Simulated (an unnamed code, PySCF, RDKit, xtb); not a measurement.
**Which structure has the formula SiNH4ClO2?**

Task: start from the formula SiNH4ClO2, draw up candidate structures, narrow them down in stages, and characterise the one that lies lowest at 298.15 K.

Plan: many cheap relaxations first (GFN2-xTB), then density-functional screening, relaxation at PBE0-D3(BJ)/def2-SVP, vibrations and a final energy. The numbers are computed, not measured.

9 further runs of the same task are left out: 9 set aside as unsound or not needed.

## 1. Candidates

All bonding patterns within simple valence rules are listed by program: one Lewis structure each, at most two rings and one unusual centre or charged pair. O–O, O–halogen and N–halogen bonds and N–N–N chains are not drawn. That gives 16 candidates.

c052 N[Si](O)(O)Cl; c136 [O-][N@H+](O)[SiH2]Cl; c180 NO[Si-]([OH2+])Cl; c217 [O-][NH2+]O[SiH2]Cl; c244 ON[OH+][SiH-]Cl; c252 N[OH+][Si-](O)Cl; c320 NO[Si@H](O)Cl; c336 [NH3+][Si@-](=O)(O)Cl; c369 ON(O)[SiH2]Cl; c435 ON[Si-]([OH2+])Cl; c469 O[NH2+][Si-](O)Cl; c616 ON[Si@H](O)Cl; c687 ONO[SiH2]Cl; c696 O=[Si@H-](Cl)[NH2+]O; c698 [O-][NH2+][Si@H](O)Cl; c743 O[NH+](O)[SiH-]Cl.

Candidates are built by distance geometry, with a force field where one applies, in up to four conformers (letters a to d). 5 starts with atoms placed at random are added, to find patterns that the rules miss.

Q: Predict the outcome of this search (final energies at CCSD(T)/def2-SVP + MP2/def2-TZVPP - MP2/def2-SVP).

| quantity | value |
| --- | --- |
| lowest structure found | N[Si](O)(O)Cl, singlet, C1 |
| next finalist | [NH3][Si]([O])([OH])[Cl] ‡, singlet, 28.2 kcal/mol higher in G |
| share at equilibrium, among the finalists | 100.0 % |
| harmonic wavenumbers, lowest and highest (PBE0-D3(BJ)/def2-SVP) | 121 and 3936 cm⁻¹ |
| rotational constants, same geometry | 0.1268, 0.08046, 0.07648 cm⁻¹ |
| dipole moment (PBE0/def2-TZVPD) | 1.49 D |
| HOMO energy (PBE0/def2-TZVPD) | -8.13 eV |
| LUMO energy (PBE0/def2-TZVPD) | -0.34 eV |
| HOMO–LUMO gap (PBE0/def2-TZVPD) | 7.79 eV |
| lowest excitation (TD-B3LYP/def2-SVPD) | 6.51 eV (f = 0.021) |
| strongest of the states computed, same level | 8.21 eV (f = 0.105) |
| lowest triplet excitation, same level, Tamm-Dancoff | 6.26 eV |
| vertical ionisation energy | 10.35 eV |
| vertical electron affinity | -0.64 eV (unbound: the value depends on the basis) |
| vertical triplet less singlet | +6.39 eV |

`N[Si](O)(O)Cl` comes out lowest. Among the finalists first place is clear (28.2 kcal/mol); structures outside the list aren't covered. GFN2-xTB, HF/STO-3G, r2SCAN-D4/def2-SVP, PBE0-D3(BJ)/def2-SVP, HF/def2-SVP and MP2/def2-SVP already put its bonding pattern lowest among the structures in one piece. The search is not exhaustive (a finite list of starts, one conformer a finalist), so a lower isomer can't be ruled out. Patterns outside the rules of the enumeration were met only by chance. The lowest isomer need not be the one that is made and kept in a bottle, which depends on barriers.

‡ marks the bonded skeleton alone, with all bonds drawn single: no Lewis structure was assigned that passes a check against the bond lengths.

Hardware: 89 of the runs behind this (inputs of 9 atoms), on 2 threads of Arm Neoverse V1. One program was a development build of the unnamed code.
